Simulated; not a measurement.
# Vanadium, diamond under r²SCAN: from relaxation to bulk modulus

The plan for vanadium in the diamond structure: relax it, solve it on a dense k-mesh, then scale the cell to 7 volumes from 88 to 112 % of the relaxed one and try a fit of the equation of state. The start is ferromagnetic. 

This is V in the diamond structure; at room conditions it is bcc.

Program: an electronic-structure code. Level of theory: DFT r2SCAN, plane waves (500 eV) with PAW, scalar-relativistic; the PAW data stem from PBE, with regenerated cores. These are calculated values, not measurements.

## Step 1: The structure to begin with

Symmetry: Fd-3m, No. 227, cubic system. The conventional cell has a = 5.305 Å, b = 5.305 Å, c = 5.305 Å, α = 90.00°, β = 90.00°, γ = 90.00°. V (site symmetry -43m) is surrounded by 4 V at 2.30 Å.

As a file:

```cif
data_structure
_symmetry_space_group_name_H-M 'P 1'
_symmetry_Int_Tables_number 1
_cell_length_a 3.7514
_cell_length_b 3.7514
_cell_length_c 3.7514
_cell_angle_alpha 60.000
_cell_angle_beta 60.000
_cell_angle_gamma 60.000
_cell_volume 37.33
loop_
_atom_site_label
_atom_site_type_symbol
_atom_site_fract_x
_atom_site_fract_y
_atom_site_fract_z
_atom_site_occupancy
V1 V 0.12500 0.12500 0.12500 1
V2 V 0.87500 0.87500 0.87500 1
```

Starting moments (μB): +1 ×2.

## Step 2: Relaxation of the cell

Contents of input.yaml:

```yaml
crystal:
  lattice:
    - [0.0, 2.6526688921, 2.6526688921]
    - [2.6526688921, 0.0, 2.6526688921]
    - [2.6526688921, 2.6526688921, 0.0]
  atoms:
    - { symbol: V, position: [0.125, 0.125, 0.125], spin: 1.0 }
    - { symbol: V, position: [0.875, 0.875, 0.875], spin: 1.0 }
hamiltonian:
  xc: r2scan
  pseudopotentials:
    kind: paw
    paw:
      V: "pseudopotentials/V.paw"
basis:
  ecutwfc: 500
  fft_grid_basis: typed
kpoints:
  mp_grid: { grid: [10, 10, 10], shift: [0, 0, 0] }
magnetization:
  spin_polarized: true
scf:
  occupations: { method: fermi_dirac, width: 0.05 }
relax:
  max_steps: 60
  f_tol: 0.01
  cell: {}
output:
  write_density: true
  write_potential: true
  elf: true
  volumetric_format: npy
```

Command:

```
$ dft run input.yaml --threads 2 --pin off --max-ram 6144MiB --backend cpu --events-out ev --progress --plain --runs-dir out
```

Output:

```text
Warning: RAYON_NUM_THREADS=2 ignored (pool sized by the plan → 2); use --threads N
Engine: dft, x86_64-unknown-linux-gnu
Pseudopotentials: kind: paw
Pseudopotential: V, paw, valence charge 13, recommended cutoff 500 eV (meta_gga), <dir>
Functional definition: r2SCAN
  parameter k0 = 0.174
  parameter k1 = 0.065
  parameter a1 = 4.9479
  exchange = r2scan_x(k0 = k0, k1 = k1, a1 = a1)
  correlation = r2scan_c
Crystal: 2 atoms, lattice volume = 37.332 Å³
Basis set: ecut = 500 eV, 941 PW (Γ), exchange–correlation on 120×120×120 points (64 copies of the dense FFT grid, shifted against one another)
Bands: 18, of which v1, the nominal top of the filled ones, is band 13 counted from 1 (12 counted from 0)
Symmetry: 48 space group operations
Space group: Fd-3m (ITA 227), of the structure as read, at distance tolerance 3.3e-5 Å
Magnetic group: BNS 227.128 (UNI 1630), of the structure as read, at distance tolerance 3.3e-5 Å
k-points: 47 of 1000
Non-local potential: V, projectors of the file, l = 0: 3, l = 1: 2, l = 2: 3, l = 3: 1
PAW form: soft (Blöchl's): semilocal exchange-correlation on the pseudo side does not see the compensation charge
PAW frozen core: V, regenerated for the run's functional (the file was generated under x = pbe(κ = 0.804, μ = 0.2195149727645171), c = pbe(β = 0.06672455060314922))
PAW one-centre angular grid: V, 590 points (default); XC on 160 Gauss nodes
Initial density: superposition of atomic densities (chi_scale 0.1, normalization cell)
Starting moments: Σ|m| = 2 μB on 2 of 2 sites
Initial wavefunctions: pseudopotential atomic-orbital guess
Functional: x = r2scan, c = r2scan; τ floored in thin density (d = 2e-4 eV/Å³)
iter 1 solved again at ethr=5.01e-4 eV; its pass at ethr=3.10e-3 eV (dr2=1.30e-1 eV) is discarded
SCF iter   1: F=—  HF=-5827.684125 eV  |F-HF|=—  |Δ(HF+E_count)|=         —  Δρ=2.89e-2 (↑2.89e-2 ↓2.52e-2)  dr2=5.28e-1  dr2_τ=1.05e-2  dr2_m=8.13e-2  M=2.392 μB ∫|m|=2.392 μB  β_m=1.00  ethr=5.01e-4  ⟨swp⟩=2.9  Hψ=10126  notcnv=0
Mixer restart at iter 1: flushing history
eigensolver tolerance schedule calibrated: the retry pair's looser diagonalisation under-reported the residual by θ = 0.75 (0.95/decade); ethr = c·dr2/N_el runs at the constant in force after the calibration composes with the one it found (an armed cap, an earlier calibration), c = 1.1e-3
preconditioner: auto → Kerker (q_TF=auto, 2.569 Å⁻¹)  [metal: Δε(μ)=0.005 eV  Ē_g=3.305 eV  σ=0.050 eV  W_gap=0.02  n_scr=14 (ndim 8)  ℏωp=19.2 eV  f_vac=0.000  D(μ)=4.99/eV (n_scr^D=64)]
spin=Collinear: Kerker preconditioning applied to the charge; magnetization (m = ρ↑ − ρ↓) channel mixes plain (no charge-response kernel on spin).
SCF iter   2: F=—  HF=-5827.384412 eV  |F-HF|=—  |Δ(HF+E_count)|=   3.00e-1  Δρ=2.39e-2 (↑2.39e-2 ↓1.10e-2)  dr2=1.79e-1  dr2_τ=5.90e-3  dr2_m=8.57e-2  M=2.710 μB ∫|m|=2.742 μB  β_m=1.00  ethr=2.24e-5  ⟨swp⟩=3.8  Hψ=5615  notcnv=0  κ⁻¹=1.0e0(r=1)
SCF iter   3: F=—  HF=-5827.207318 eV  |F-HF|=—  |Δ(HF+E_count)|=         —  Δρ=3.56e-2 (↑3.56e-2 ↓3.24e-2)  dr2=4.90e-2  dr2_τ=1.71e-2  dr2_m=3.80e-1  M=3.634 μB ∫|m|=3.680 μB  β_m=1.00  ethr=7.60e-6  ⟨swp⟩=2.2  Hψ=3986  notcnv=0
Mixer restart at iter 3: flushing history
SCF iter   4: F=—  HF=-5829.598544 eV  |F-HF|=—  |Δ(HF+E_count)|=    2.39e0  Δρ=1.85e-2 (↑1.85e-2 ↓7.28e-3)  dr2=2.65e-1  dr2_τ=2.03e-3  dr2_m=2.08e-2  M=3.953 μB ∫|m|=3.995 μB  β_m=1.00  ethr=2.12e-6  ⟨swp⟩=3.7  Hψ=4381  notcnv=0  defer=1
SCF iter   5: F=—  HF=-5829.685715 eV  |F-HF|=—  |Δ(HF+E_count)|=   8.72e-2  Δρ=9.15e-3 (↑9.15e-3 ↓6.99e-3)  dr2=1.34e-1  dr2_τ=4.84e-4  dr2_m=1.51e-3  M=4.062 μB ∫|m|=4.107 μB  β_m=1.00  ethr=2.12e-6  ⟨swp⟩=3.0  Hψ=4236  notcnv=0  defer=2  κ⁻¹=1.0e0(r=1)
SCF iter   6: F=—  HF=-5829.742698 eV  |F-HF|=—  |Δ(HF+E_count)|=   5.70e-2  Δρ=3.48e-3 (↑3.48e-3 ↓3.44e-3)  dr2=2.42e-2  dr2_τ=1.87e-4  dr2_m=6.08e-5  M=4.201 μB ∫|m|=4.256 μB  β_m=1.00  ethr=2.12e-6  ⟨swp⟩=3.9  Hψ=4485  notcnv=0  defer=2  κ⁻¹=6.9e-2(r=2)
SCF iter   7: F=—  HF=-5829.738392 eV  |F-HF|=—  |Δ(HF+E_count)|=   4.31e-3  Δρ=2.46e-3 (↑2.42e-3 ↓2.46e-3)  dr2=6.54e-3  dr2_τ=1.20e-4  dr2_m=1.75e-4  M=4.221 μB ∫|m|=4.281 μB  β_m=1.00  ethr=1.03e-6  ⟨swp⟩=2.6  Hψ=3869  notcnv=0  defer=2  κ⁻¹=8.9e-3(r=3)
SCF iter   8: F=—  HF=-5829.739009 eV  |F-HF|=—  |Δ(HF+E_count)|=   6.17e-4  Δρ=1.05e-3 (↑1.05e-3 ↓6.15e-4)  dr2=6.02e-4  dr2_τ=1.47e-5  dr2_m=4.01e-5  M=4.171 μB ∫|m|=4.228 μB  β_m=1.00  ethr=2.78e-7  ⟨swp⟩=3.0  Hψ=3880  notcnv=0  defer=2  κ⁻¹=4.5e-4(r=4)
SCF iter   9: F=—  HF=-5829.740879 eV  |F-HF|=—  |Δ(HF+E_count)|=   1.87e-3  Δρ=5.11e-4 (↑5.11e-4 ↓4.83e-4)  dr2=2.00e-4  dr2_τ=6.13e-6  dr2_m=3.74e-6  M=4.160 μB ∫|m|=4.216 μB  β_m=1.00  ethr=2.56e-8  ⟨swp⟩=3.0  Hψ=3407  notcnv=0  defer=2  κ⁻¹=1.6e-4(r=5)
SCF iter  10: F=—  HF=-5829.740981 eV  |F-HF|=—  |Δ(HF+E_count)|=   1.02e-4  Δρ=2.98e-4 (↑2.98e-4 ↓2.27e-4)  dr2=3.32e-5  dr2_τ=1.53e-6  dr2_m=6.84e-6  M=4.157 μB ∫|m|=4.211 μB  β_m=1.00  ethr=8.49e-9  ⟨swp⟩=3.1  Hψ=3517  notcnv=0  defer=2  κ⁻¹=6.1e-5(r=6)
SCF iter  11: F=—  HF=-5829.741037 eV  |F-HF|=—  |Δ(HF+E_count)|=   5.56e-5  Δρ=1.30e-4 (↑9.95e-5 ↓1.30e-4)  dr2=1.02e-5  dr2_τ=2.84e-7  dr2_m=7.34e-7  M=4.160 μB ∫|m|=4.215 μB  β_m=1.00  ethr=1.41e-9  ⟨swp⟩=3.0  Hψ=4197  notcnv=0  defer=2  κ⁻¹=8.5e-6(r=7)
SCF iter  12: F=—  HF=-5829.741143 eV  |F-HF|=—  |Δ(HF+E_count)|=   1.06e-4  Δρ=1.01e-4 (↑4.95e-5 ↓1.01e-4)  dr2=3.57e-6  dr2_τ=1.31e-7  dr2_m=9.07e-7  M=4.160 μB ∫|m|=4.215 μB  β_m=1.00  ethr=4.35e-10  ⟨swp⟩=3.0  Hψ=3432  notcnv=0  defer=2  κ⁻¹=1.7e-6(r=8)
SCF iter  13: F=—  HF=-5829.741163 eV  |F-HF|=—  |Δ(HF+E_count)|=   1.99e-5  Δρ=2.85e-5 (↑2.85e-5 ↓2.06e-5)  dr2=3.75e-7  dr2_τ=1.08e-8  dr2_m=4.65e-8  M=4.159 μB ∫|m|=4.213 μB  β_m=1.00  ethr=1.51e-10  ⟨swp⟩=3.0  Hψ=4197  notcnv=0  defer=2  κ⁻¹=7.9e-7(r=8)
SCF iter  14: F=—  HF=-5829.741169 eV  |F-HF|=—  |Δ(HF+E_count)|=   5.45e-6  Δρ=1.51e-5 (↑1.30e-5 ↓1.51e-5)  dr2=1.33e-7  dr2_τ=4.31e-9  dr2_m=5.04e-9  M=4.158 μB ∫|m|=4.212 μB  β_m=1.00  ethr=1.59e-11  ⟨swp⟩=3.5  Hψ=3890  notcnv=0  defer=2  κ⁻¹=1.5e-6(r=8)
SCF iter  15: F=—  HF=-5829.741171 eV  |F-HF|=—  |Δ(HF+E_count)|=   2.03e-6  Δρ=8.70e-6 (↑8.70e-6 ↓5.58e-6)  dr2=2.35e-8  dr2_τ=9.33e-10  dr2_m=7.56e-9  M=4.158 μB ∫|m|=4.212 μB  β_m=1.00  ethr=5.65e-12  ⟨swp⟩=3.0  Hψ=4198  notcnv=0  defer=2  κ⁻¹=5.3e-7(r=8)
SCF iter  16: F=—  HF=-5829.741171 eV  |F-HF|=—  |Δ(HF+E_count)|=   2.38e-7  Δρ=2.19e-6 (↑2.06e-6 ↓2.19e-6)  dr2=2.35e-9  dr2_τ=6.01e-11  dr2_m=2.52e-10  M=4.158 μB ∫|m|=4.212 μB  β_m=1.00  ethr=1.00e-12  ⟨swp⟩=3.9  Hψ=4333  notcnv=0  defer=2  κ⁻¹=3.5e-6(r=8)
SCF iter  17: F=-5829.741171 eV  HF=-5829.741171 eV  |F-HF|=1.98e-8  |Δ(HF+E_count)|=   6.70e-8  Δρ=2.68e-6 (↑2.11e-6 ↓2.68e-6)  dr2=5.67e-10  dr2_τ=8.76e-11  dr2_m=1.70e-9  M=4.158 μB ∫|m|=4.212 μB  ethr=1.00e-12  ⟨swp⟩=3.3  Hψ=8000  notcnv=0
SCF 1 converged in 17 iterations: F = -5829.741171 eV  dr2 = 5.67e-10
relax step   1: F+E_penalty+E_count = -5829.74117094 eV  Δ(F+E_penalty+E_count) = +0.000e0 eV  max|allowed force component| = 1.850e-17 eV/Å  Δτ_max = 0.0000 Å  P = +4.516 GPa  Ω = 37.332 Å³  (17 SCF iters, dr2 threshold 1.00e-7 eV, accepted)
[... 21 lines left out ...]
relax step   2: F+E_penalty+E_count = -5829.76400114 eV  Δ(F+E_penalty+E_count) = -2.283e-2 eV  max|allowed force component| = 2.683e-16 eV/Å  Δτ_max = 0.0000 Å  P = +2.196 GPa  Ω = 38.465 Å³  energy of the carried Pulay correction = -6.564e-4 eV  (12 SCF iters, dr2 threshold 2.00e-7 eV, accepted)
[... 18 lines left out ...]
relax step   3: F+E_penalty+E_count = -5829.77187503 eV  Δ(F+E_penalty+E_count) = -7.874e-3 eV  max|allowed force component| = 1.573e-16 eV/Å  Δτ_max = 0.0000 Å  P = +0.271 GPa  Ω = 39.602 Å³  energy of the carried Pulay correction = -1.296e-3 eV  (11 SCF iters, dr2 threshold 2.00e-7 eV, accepted)
[... 14 lines left out ...]
relax step   4: F+E_penalty+E_count = -5829.77193106 eV  Δ(F+E_penalty+E_count) = -5.603e-5 eV  max|allowed force component| = 1.527e-16 eV/Å  Δτ_max = 0.0000 Å  P = +0.010 GPa  Ω = 39.777 Å³  energy of the carried Pulay correction = -1.393e-3 eV  (9 SCF iters, dr2 threshold 1.84e-7 eV, accepted)
[... 17 lines left out ...]
relax step   5: F+E_penalty+E_count = -5829.77354453 eV  Δ(F+E_penalty+E_count) = -1.613e-3 eV  max|allowed force component| = 1.758e-16 eV/Å  Δτ_max = 0.0000 Å  P = +0.041 GPa  Ω = 39.777 Å³  stress off target by 4.11e-2 GPa  SCF on the basis re-selected at this cell (its energy is not comparable with the rows above)  (13 SCF iters)
basis re-selected at this cell: Δ(F+E_penalty+E_count) = -1.613e-3 eV, ΔP = +0.031 GPa vs the last step (what re-selecting the basis moved, of the pressure what is left beyond the Pulay correction that the steps carried, after the strain that the cell walked since its last selection, with what the two solves' SCF thresholds leave and, on support functions, any second-order correction that the steps lacked; it is no measure of the basis error at this ecutwfc). This SCF's stress stands 4.11e-2 GPa from its target on what of the cell is left free (relax.cell.stress_tol is 5.00e-2 GPa) and its largest allowed force component is 1.76e-16 eV/Å (relax.f_tol is 1.00e-2 eV/Å): within both
SCF converged after 13 iterations
Stability not checked: this state was not tested for a lower state beside it, because the mixer in use, unlike msr1, does not test its closes by its own steps (another_mixer; see scf.mixing.algorithm and scf.lower_state_search)
Magnetization: 4.3155 μB (15.1577 up, 10.8423 down)
Absolute magnetization: 4.3839 μB (∫|ρ↑−ρ↓|, with the PAW one-centre terms)
Spin contamination: 0.0339 ħ² per cell (⟨S²⟩ above its minimum at these occupations)
Per-site moments (μB) at R_I (Å): [(1.6752178144667065, 0.9678836972647178), (1.6752178144667065, 0.9678836972647178)]
Free energy (F): -5829.773545 eV
Harris-Foulkes:  -5829.773545 eV  (|F-HF|=1.82e-12)
Internal energy: -5829.752836 eV  (E = F + TS)
E sigma→0 (E₀):  -5829.763190 eV
Entropy (-TS):   -0.020709 eV (-10.354 meV/atom)
Fermi energy:    10.546141 eV
--- Per-component energies (eV) ---
  E_band       = -483.472560
  E_kinetic    = 671.544508
  E_local      = -2690.443334  (includes V_loc(G=0)·N_el)
  E_nonlocal   = -79.014229
  E_hartree    = 1187.617182
  E_xc         = -249.203615
  E_vxc        = -364.542266  (∫ρ·V_xc dr)
  E_paw        = -2250.528636  (= ΣΔE_a)
  E_vpaw       = -421.923067  (= ΣTr[D̂ρ^β])
  E_aug_tail   = 0.000380  (compensation charges beyond the density's cutoff)
  E_vtau       = 25.671106  (kinetic-family band-sum trace: ∫τ·v_τ [+ j·A + Jᵃ·Aᵃ] dr)
  E_ewald      = -2419.193530
  E_core_change = -0.531562  (= ΣΔE_core)
  E_smearing   = -0.020709  (= −TS)
  E_closure    = 0.000000  (closes the sum)
  Σ components = -5829.773545   (vs F -5829.773545, Δ=0.00e0)
--- Forces (eV/Å), atoms counted from 1 ---
  atom   1  V      0.00000000     0.00000000     0.00000000
  atom   2  V     -0.00000000     0.00000000    -0.00000000
  max |Σ_I F_I| component: 9.25e-17 eV/Å
--- Stress (GPa, compression-positive) ---
        0.041124       0.000000       0.000000
        0.000000       0.041124       0.000000
        0.000000       0.000000       0.041124
  P = ⅓ Tr σ = 0.0411 GPa (0.411 kbar)
--- Band table (eV; the first three rows and the last of 94) ---
  k-point 0 ↑: bands = ["-57.3442", "-56.8036", "-30.2777", "-30.2777", "-30.2777", "-29.4784", "-29.4784", "-29.4784", "4.2474", "8.1409", "8.1409", "8.1409", "8.3743", "8.3743", "10.6029", "10.6029", "10.6029", "12.9745"]
  k-point 1 ↑: bands = ["-57.3345", "-56.8137", "-30.2870", "-30.2870", "-30.2762", "-29.4812", "-29.4689", "-29.4689", "4.4286", "8.0039", "8.0039", "8.1532", "8.5674", "8.5674", "10.4485", "10.6003", "10.6003", "12.9503"]
  k-point 2 ↑: bands = ["-57.3072", "-56.8421", "-30.3104", "-30.3104", "-30.2727", "-29.4880", "-29.4450", "-29.4450", "4.9499", "7.8984", "7.8984", "8.2067", "8.7779", "8.7779", "10.0307", "10.6590", "10.6590", "12.8677"]
  k-point 46 ↓: bands = ["-54.8484", "-54.8484", "-28.1492", "-28.1492", "-27.6310", "-27.6310", "-27.1089", "-27.1089", "8.6406", "8.6406", "11.2924", "11.2924", "11.6261", "11.6261", "12.0078", "12.0078", "14.9172", "14.9172"]
--- Relaxed structure (4 steps of the walk, 4 accepted, 1 SCFs on fresh bases) ---
  F+E_penalty+E_count = -5829.77354453 eV   max|allowed force component| = 1.758e-16 eV/Å   (the final SCF, on the basis selected at the relaxed cell)
  cell:  # Å, volume = 39.7773 Å³
    - [-1.3184275134363585e-33, 2.709371700169867, 2.709371700169867]
    - [2.709371700169867, -4.012605476659029e-34, 2.709371700169867]
    - [2.709371700169867, 2.709371700169867, 0.0]
  atoms:
    - { symbol: V, position: [0.125, 0.125, 0.125] }
    - { symbol: V, position: [0.875, 0.875, 0.875] }
```

Wall time 49 s (2 threads of Intel Xeon Platinum 8175M at 2.50GHz (Skylake/Cascade Lake), shared host); peak memory 0.55 GiB.

Step by step:

```
step  energy change (meV/atom)  largest force (eV/Å)  pressure (GPa)  volume (Å³/atom)
   1                      0.00                0.0000            4.52            18.666
   2                    -11.42                0.0000            2.20            19.232
   3                    -15.35                0.0000            0.27            19.801
   4                    -15.38                0.0000            0.01            19.889
   5                    -16.19                0.0000            0.04            19.889
```

Steps that repeat a cell are solved on a basis chosen anew, so their changes of energy are no gain of the relaxation.

The cell of the run, before and after:

|  | before | after | change |
| --- | --- | --- | --- |
| a (Å) | 3.751 | 3.832 | +2.1 % |
| b (Å) | 3.751 | 3.832 | +2.1 % |
| c (Å) | 3.751 | 3.832 | +2.1 % |
| volume (Å³/atom) | 18.666 | 19.889 | +6.6 % |
| shortest distance (Å) | 2.297 | 2.346 | +2.1 % |
| space group (spins left aside) | Fd-3m | Fd-3m | same |

(Part 1 of 3 ends here.)
